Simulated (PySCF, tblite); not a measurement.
# C5H7B2BrSi: geometry, infrared bands and NMR shifts

Wanted: the infrared bands and NMR shifts of C5H7B2BrSi (`C#CB[Si@H](BBr)C#CC`), by calculation.

Computed with tblite 0.8.0 and PySCF 2.14.0, with density-fitted response routines of our own, on a single molecule in the gas phase. Atoms are numbered from 0 throughout.

### 1 Starting geometry

16 atoms, charge 0, multiplicity 1; geometry from: force field or distance geometry start.

Bonds of the start (Å): C0–C1 1.23, C1–B2 1.52, B2–Si3 1.94, Si3–B4 1.93, B4–Br5 2.02, Si3–C6 1.84, C6–C7 1.20, C7–C8 1.47, C0–H9 1.03, B2–H10 1.19, Si3–H11 1.47, B4–H12 1.19, C8–H13 1.12, C8–H14 1.11, C8–H15 1.11.

### 2 Relaxing the molecule with GFN2-xTB

The job: settings as JSON, then the geometry in Å.

```
{"job": {"kind": "relax", "xc": "GFN2-xTB", "basis": "xTB"}, "charge": 0, "multiplicity": 1}
C      4.360000    -0.382700     0.338300
C      3.176200    -0.632900     0.106700
B      1.720000    -0.955500    -0.183200
Si     0.462200     0.512700    -0.332400
B      0.798500     1.943400     0.918600
Br    -0.072400     3.718800     0.519500
C     -1.243600    -0.083200     0.002600
C     -2.359000    -0.482300     0.211200
C     -3.715900    -0.999700     0.442600
H      5.353600    -0.174300     0.523500
H      1.342600    -2.028000    -0.540300
H      0.551300     1.037200    -1.701200
H      1.853300     1.965800     1.469500
H     -3.701500    -2.050500     0.819900
H     -4.288200    -1.037700    -0.508000
H     -4.244600    -0.342000     1.168700
```

On the command line:

```bash
OMP_NUM_THREADS=1 python probes_run.py task.json out
```

The driver reads the jobs from task.json and runs them one after another.

The log of the run:

```text
step      E/eV     max force
  0    -609.16647    3.126
  1    -609.23362    5.781
  2    -609.48179    0.914
  3    -609.53416    1.105
  4    -609.54504    1.977
  5    -609.59410    0.777
  6    -609.62458    0.533
  7    -609.64224    0.399
  8    -609.65188    0.320
  9    -609.65974    0.246
 10    -609.66726    0.338
 11    -609.67335    0.269
 12    -609.67659    0.162
 13    -609.67835    0.083
 14    -609.67960    0.093
 15    -609.68078    0.124
 16    -609.68224    0.165
 17    -609.68383    0.142
 18    -609.68519    0.094
 19    -609.68621    0.081
 20    -609.68704    0.071
 21    -609.68785    0.087
 22    -609.68869    0.092
 23    -609.68946    0.094
 24    -609.69005    0.088
 25    -609.69049    0.071
 26    -609.69090    0.052
 27    -609.69137    0.079
 28    -609.69188    0.085
 29    -609.69230    0.062
 30    -609.69260    0.043
 31    -609.69288    0.043
 32    -609.69322    0.059
 33    -609.69357    0.066
 34    -609.69386    0.052
 35    -609.69406    0.031
 36    -609.69429    0.062
 37    -609.69462    0.088
 38    -609.69504    0.087
 39    -609.69541    0.050
 40    -609.69563    0.036
 41    -609.69580    0.032
 42    -609.69605    0.059
 43    -609.69646    0.076
 44    -609.69704    0.072
 45    -609.69765    0.053
 46    -609.69821    0.052
 47    -609.69882    0.069
 48    -609.69953    0.089
 49    -609.70030    0.086
 50    -609.70098    0.061
 51    -609.70142    0.032
 52    -609.70162    0.029
 53    -609.70173    0.022
 54    -609.70185    0.029
 55    -609.70199    0.037
 56    -609.70213    0.031
 57    -609.70221    0.017
 58    -609.70226    0.017
 59    -609.70230    0.015
 60    -609.70235    0.020
 61    -609.70242    0.022
 62    -609.70250    0.023
 63    -609.70257    0.023
 64    -609.70266    0.026
 65    -609.70278    0.034
 66    -609.70294    0.037
 67    -609.70306    0.029
 68    -609.70315    0.025
 69    -609.70325    0.031
 70    -609.70339    0.042
 71    -609.70357    0.043
 72    -609.70371    0.033
 73    -609.70381    0.029
 74    -609.70391    0.033
 75    -609.70404    0.037
 76    -609.70423    0.034
 77    -609.70442    0.031
 78    -609.70459    0.031
 79    -609.70475    0.042
 80    -609.70497    0.046
 81    -609.70542    0.049
 82    -609.70581    0.055
 83    -609.70611    0.052
 84    -609.70634    0.043
 85    -609.70660    0.033
 86    -609.70683    0.029
 87    -609.70697    0.061
 88    -609.70712    0.028
 89    -609.70725    0.029
 90    -609.70767    0.041
 91    -609.70807    0.057
 92    -609.70887    0.061
 93    -609.70938    0.048
 94    -609.70975    0.052
 95    -609.71001    0.057
 96    -609.71041    0.092
 97    -609.71096    0.069
 98    -609.71222    0.065
 99    -609.71257    0.051
100    -609.71347    0.061
101    -609.71480    0.116
102    -609.71580    0.169
103    -609.71666    0.084
104    -609.71714    0.168
105    -609.71806    0.112
106    -609.71880    0.050
107    -609.72050    0.199
108    -609.72146    0.188
109    -609.72200    0.110
110    -609.72254    0.092
111    -609.72304    0.137
112    -609.72440    0.135
113    -609.72639    0.166
114    -609.72798    0.088
115    -609.72895    0.077
116    -609.72987    0.088
117    -609.73175    0.127
118    -609.73383    0.131
119    -609.73552    0.127
120    -609.73685    0.221
121    -609.73915    0.121
122    -609.74075    0.081
123    -609.74501    0.155
124    -609.74892    0.177
125    -609.75213    0.133
126    -609.75295    0.136
127    -609.75458    0.150
128    -609.75517    0.109
129    -609.75581    0.072
130    -609.75715    0.074
131    -609.75815    0.074
132    -609.75883    0.101
133    -609.75931    0.063
134    -609.75977    0.069
135    -609.76032    0.061
136    -609.76090    0.061
137    -609.76144    0.061
138    -609.76208    0.070
139    -609.76325    0.118
140    -609.76469    0.178
141    -609.76597    0.141
142    -609.76664    0.136
143    -609.76750    0.082
144    -609.76805    0.054
145    -609.76860    0.087
146    -609.76899    0.071
147    -609.76942    0.053
148    -609.76982    0.062
149    -609.77023    0.054
150    -609.77072    0.088
151    -609.77149    0.076
152    -609.77266    0.075
153    -609.77289    0.128
154    -609.77422    0.060
155    -609.77453    0.045
156    -609.77480    0.033
157    -609.77497    0.026
158    -609.77517    0.017
159    -609.77523    0.016
160    -609.77529    0.019
161    -609.77535    0.023
162    -609.77541    0.027
163    -609.77548    0.029
164    -609.77558    0.038
165    -609.77576    0.049
166    -609.77601    0.051
167    -609.77628    0.033
168    -609.77650    0.033
169    -609.77668    0.032
170    -609.77685    0.031
171    -609.77702    0.027
172    -609.77715    0.022
173    -609.77724    0.020
174    -609.77731    0.023
175    -609.77736    0.022
176    -609.77741    0.016
177    -609.77743    0.018
178    -609.77745    0.013
179    -609.77747    0.008
```

Along the way: (not every step is listed)

| step | energy from step 0 (eV) | largest force (eV/Å) |
| --- | --- | --- |
| 0 | 0.0000 | 3.1260 |
| 1 | -0.0671 | 5.7811 |
| 2 | -0.3153 | 0.9139 |
| 3 | -0.3677 | 1.1051 |
| 4 | -0.3786 | 1.9774 |
| 5 | -0.4276 | 0.7771 |
| 6 | -0.4581 | 0.5329 |
| 7 | -0.4758 | 0.3993 |
| 8 | -0.4854 | 0.3200 |
| 24 | -0.5236 | 0.0878 |
| 40 | -0.5292 | 0.0361 |
| 56 | -0.5357 | 0.0314 |
| 72 | -0.5372 | 0.0331 |
| 88 | -0.5407 | 0.0280 |
| 104 | -0.5507 | 0.1680 |
| 120 | -0.5704 | 0.2211 |
| 136 | -0.5944 | 0.0607 |
| 152 | -0.6062 | 0.0747 |
| 168 | -0.6100 | 0.0332 |
| 174 | -0.6108 | 0.0228 |
| 175 | -0.6109 | 0.0216 |
| 176 | -0.6109 | 0.0164 |
| 177 | -0.6110 | 0.0175 |
| 178 | -0.6110 | 0.0128 |
| 179 | -0.6110 | 0.0081 |

Distances of close pairs at the start and the end, largest changes first:

| bond | before (Å) | after (Å) | change (Å) |
| --- | --- | --- | --- |
| B4–Br5 | 2.017 | 1.871 | -0.147 |
| Si3–B4 | 1.930 | 1.976 | +0.046 |
| B2–Si3 | 1.939 | 1.976 | +0.037 |
| C1–B2 | 1.519 | 1.489 | -0.030 |
| C8–H13 | 1.117 | 1.090 | -0.026 |
| C7–C8 | 1.471 | 1.447 | -0.023 |
| C8–H15 | 1.113 | 1.090 | -0.023 |
| C0–C1 | 1.232 | 1.209 | -0.023 |

The end geometry stands in the next job.

### 3 Harmonic vibrations with GFN2-xTB

The job: settings as JSON, then the geometry in Å.

```
{"job": {"kind": "ir", "xc": "GFN2-xTB", "basis": "xTB"}, "charge": 0, "multiplicity": 1}
C      4.340883    -0.169028    -0.243718
C      3.198850    -0.534713    -0.087707
B      1.767723    -0.895042     0.113901
Si     0.405850     0.493438    -0.237822
B      0.716138     1.998198     1.005117
Br     2.052503     3.255642     0.640624
C     -1.324428    -0.141656    -0.024377
C     -2.440375    -0.569723     0.133074
C     -3.783529    -1.075049     0.319100
H      5.339249     0.134856    -0.375682
H      1.494732    -1.956388     0.528685
H      0.450341     0.955673    -1.650177
H      0.166162     2.129177     2.035689
H     -3.750656    -2.077698     0.745674
H     -4.301756    -1.116482    -0.638938
H     -4.339285    -0.422261     0.992628
```

The log of the run:

```text
mode    cm-1     km/mol
  1     -14.4      0.03
  2      20.1      0.35
  3      32.1      1.88
  4      46.3      0.12
  5      57.7      1.71
  6      98.7      2.72
  7     122.1      0.12
  8     152.7      5.75
  9     201.4     12.47
 10     212.8     11.56
 11     259.0      3.57
 12     317.0      1.98
 13     318.2      2.44
 14     348.3      0.28
 15     466.0     18.84
 16     541.2     22.47
 17     579.3     18.54
 18     605.5     18.64
 19     617.4     15.97
 20     648.9     13.69
 21     662.7     55.05
 22     669.7    249.71
 23     708.8     29.09
 24     754.3     21.85
 25     913.2     21.29
 26    1015.4      4.48
 27    1017.3      5.38
 28    1048.4    123.03
 29    1079.1     11.79
 30    1097.7      0.57
 31    1384.3      0.71
 32    1453.8      5.89
 33    1454.2      5.80
 34    2073.6    311.04
 35    2162.8     19.50
 36    2318.4    209.75
 37    2606.5     79.26
 38    2631.2    114.40
 39    2997.6     20.54
 40    2999.5     20.57
 41    3006.9     35.53
 42    3363.0      0.59
```

Which atoms move in the most intense modes:

| cm⁻¹ | km/mol | atoms |
| --- | --- | --- |
| 663 | 55.0 | B2 24 %, H9 23 %, H11 19 %, Si3 13 % |
| 670 | 249.7 | H11 65 % |
| 1048 | 123.0 | H12 71 %, B4 17 % |
| 2074 | 311.0 | H11 97 % |
| 2318 | 209.8 | C7 53 %, C6 46 % |
| 2606 | 79.3 | H12 92 % |
| 2631 | 114.4 | H10 92 % |
| 3007 | 35.5 | H14 48 %, H13 28 %, H15 21 % |

### 4 NMR shieldings: PBE0/pcSseg-1

The job, as its differences from that of step 3:

```diff
@@ -1,2 +1,2 @@
-{"job": {"kind": "ir", "xc": "GFN2-xTB", "basis": "xTB"}, "charge": 0, "multiplicity": 1}
+{"job": {"kind": "nmr", "xc": "PBE0", "basis": "pcSseg-1"}, "charge": 0, "multiplicity": 1}
 C      4.340883    -0.169028    -0.243718
```

Level: GIAO PBE0/pcSseg-1 NMR shielding, non-relativistic, gas phase.

The log of the run:

```text
coarse grid: 67312 points
cycle   1  E = -3106.8579649063  dE = -2.164e-01  |g| = 8.240e-01  |ddm| = 4.070e+00
cycle   2  E = -3106.8443918830  dE =  1.357e-02  |g| = 6.275e-01  |ddm| = 1.328e+00
cycle   3  E = -3106.9007669462  dE = -5.638e-02  |g| = 3.146e-01  |ddm| = 8.311e-01
cycle   4  E = -3106.9231612253  dE = -2.239e-02  |g| = 1.078e-01  |ddm| = 2.707e-01
cycle   5  E = -3106.9262032120  dE = -3.042e-03  |g| = 1.440e-02  |ddm| = 1.163e-01
cycle   6  E = -3106.9262590161  dE = -5.580e-05  |g| = 3.882e-03  |ddm| = 2.046e-02
cycle   7  E = -3106.9262619736  dE = -2.957e-06  |g| = 1.752e-03  |ddm| = 5.347e-03
final grid: 141064 points
cycle   8  E = -3106.9262811982  dE =  2.396e-06  |g| = 3.586e-03  |ddm| = 4.769e-03
cycle   9  E = -3106.9262693611  dE =  1.184e-05  |g| = 7.735e-03  |ddm| = 8.098e-03
cycle  10  E = -3106.9262843928  dE = -1.503e-05  |g| = 5.025e-04  |ddm| = 5.454e-03
cycle  11  E = -3106.9262844597  dE = -6.695e-08  |g| = 3.181e-05  |ddm| = 5.610e-04
cycle  12  E = -3106.9262844600  dE = -3.029e-10  |g| = 9.857e-06  |ddm| = 6.188e-05
converged SCF energy = -3106.9262844600

GIAO shielding tensors (ppm)
atom      isotropic    diamagn.    paramagn.     s11        s22        s33       span
  0 C        8.215     260.736    -252.521    -11.170     10.855     24.960     36.131
  1 C       85.261     256.109    -170.848    -21.675    -17.432    294.891    316.565
  2 B        6.074     197.964    -191.890   -117.066     -1.265    136.553    253.619
  3 Si     423.681     882.966    -459.285    406.467    425.147    439.428     32.961
  4 B       -5.073     196.647    -201.719   -107.527    -26.722    119.031    226.558
  5 Br    1709.654    3124.699   -1415.045    861.721   1312.193   2955.047   2093.326
  6 C      104.569     258.985    -154.416     19.691     22.460    271.557    251.866
  7 C       74.007     275.436    -201.429    -23.667    -19.755    265.441    289.109
  8 C      180.558     251.175     -70.617    171.988    172.630    197.057     25.068
  9 H       23.885      33.009      -9.124     20.803     24.295     26.555      5.752
 10 H       22.718      29.258      -6.540     14.680     25.788     27.685     13.005
 11 H       26.912      28.935      -2.023     22.393     28.172     30.171      7.778
 12 H       22.264      29.382      -7.117     16.255     23.403     27.134     10.879
 13 H       29.529      28.374       1.155     24.533     27.848     36.206     11.673
 14 H       29.556      27.070       2.486     24.609     27.850     36.209     11.600
 15 H       29.533      27.288       2.244     24.471     27.985     36.142     11.671
```

It took 56 s on 1 thread of Arm Neoverse V1, shared host; peak memory 1.1 GiB.

The references, computed at this level on geometries of the same kind, shield at (ppm): 1H TMS 31.72, 13C TMS 186.9, 29Si TMS 349.2, 11B BF3·OEt2 100.1, 79Br HBr 2622. Their shielding less the atom's gives the shift. The references are single molecules in the gas phase. Atoms listed in one row are averaged.

| atoms | environment | σ (ppm) | δ (ppm) | δ scaled to CDCl3 |
| --- | --- | --- | --- | --- |
| C0 | terminal alkyne carbon | 8.2 | 178.7 | 172.5 |
| C7 | alkyne carbon | 74.0 | 112.9 | 108.3 |
| C1 | alkyne carbon | 85.3 | 101.7 | 97.3 |
| C6 | alkyne carbon | 104.6 | 82.4 | 78.5 |
| C8 | propargylic methyl carbon | 180.6 | 6.4 | 4.3 |
| H12 | hydrogen on a boron bonded to Br, Si | 22.26 | 9.45 | – |
| H10 | hydrogen on a boron bonded to C, Si | 22.72 | 9.00 | – |
| H9 | hydrogen on a terminal alkyne carbon | 23.88 | 7.83 | 7.49 |
| H11 | hydrogen on a silicon bonded to C, 2 B | 26.91 | 4.81 | – |
| H13, H14, H15 | hydrogen on a propargylic methyl carbon | 29.54 | 2.18 | 2.16 |
| B4 | boron bonded to Br, Si, H | -5.1 | 105.1 | – |
| B2 | boron bonded to C, Si, H | 6.1 | 94.0 | – |
| Si3 | silicon bonded to C, 2 B, H | 423.7 | -74.5 | – |
| Br5 | bromine bonded to B | 1710 | 912 | – |

The scaled column applies a straight-line fit of computed shieldings to shifts measured in CDCl3, with any fitted terms for Cl, Br or S neighbours (root-mean-square error 0.16 ppm for H, 1.9 ppm for C).

Charges from the same density, by scheme (e):

| atoms | Mulliken | IAO | Hirshfeld | ESP fit |
| --- | --- | --- | --- | --- |
| C0 | -0.21 | -0.15 | -0.05 | -0.29 |
| C1 | -0.04 | -0.12 | -0.11 | -0.21 |
| B2 | 0.04 | -0.11 | 0.09 | 0.36 |
| Si3 | 0.48 | 0.63 | 0.22 | 0.20 |
| B4 | -0.02 | -0.22 | 0.06 | 0.16 |
| Br5 | -0.17 | 0.05 | -0.01 | -0.10 |
| C6 | -0.40 | -0.37 | -0.19 | -0.42 |
| C7 | -0.18 | -0.01 | -0.04 | 0.18 |
| C8 | -0.16 | -0.44 | -0.09 | -0.53 |

Mayer bond orders: C0–C1 2.43, C1–B2 1.11, B2–Si3 0.91, Si3–B4 0.91, B4–Br5 1.19, Si3–C6 0.96, C6–C7 2.57, C7–C8 1.18.

### 5 Summary of results

| quantity | value |
| --- | --- |
| strongest single infrared mode (GFN2-xTB) | 2074 cm⁻¹, 311 km/mol |
| zero-point energy (GFN2-xTB) | 61.6 kcal/mol |
| 13C shifts against TMS (PBE0/pcSseg-1) | 178.7, 112.9, 101.7, 82.4, 6.4 ppm |
| 1H shifts against TMS (PBE0/pcSseg-1, means over atoms taken as alike) | 9.45, 9.00, 7.83, 4.81, 2.18 ppm |
| 11B shifts against BF3·OEt2 (PBE0/pcSseg-1) | 105.1, 94.0 ppm |
| 29Si shifts against TMS (PBE0/pcSseg-1) | -74.5 ppm |
| 79Br shifts against HBr (PBE0/pcSseg-1) | 912 ppm |

What this shows: Relaxing lowered the energy by 0.611 eV in 179 steps; the close pair that moved most is B4–Br5, from 2.017 to 1.871 Å. The lowest mode is slightly imaginary (14i cm⁻¹), a soft motion within the noise of the Hessian, so the minimum is not strictly shown. The strongest single mode, at 2074 cm⁻¹, moves mainly H11. GFN2-xTB is a fitted tight-binding method: band positions and strengths are rough. Its intensities can rank the bands wrongly. At PBE0/pcSseg-1: The largest span, 2093 ppm, is at Br5, where the paramagnetic term is -1415 ppm. Spin-orbit coupling is left out, which matters for shieldings and couplings at and beside the heavy atoms.
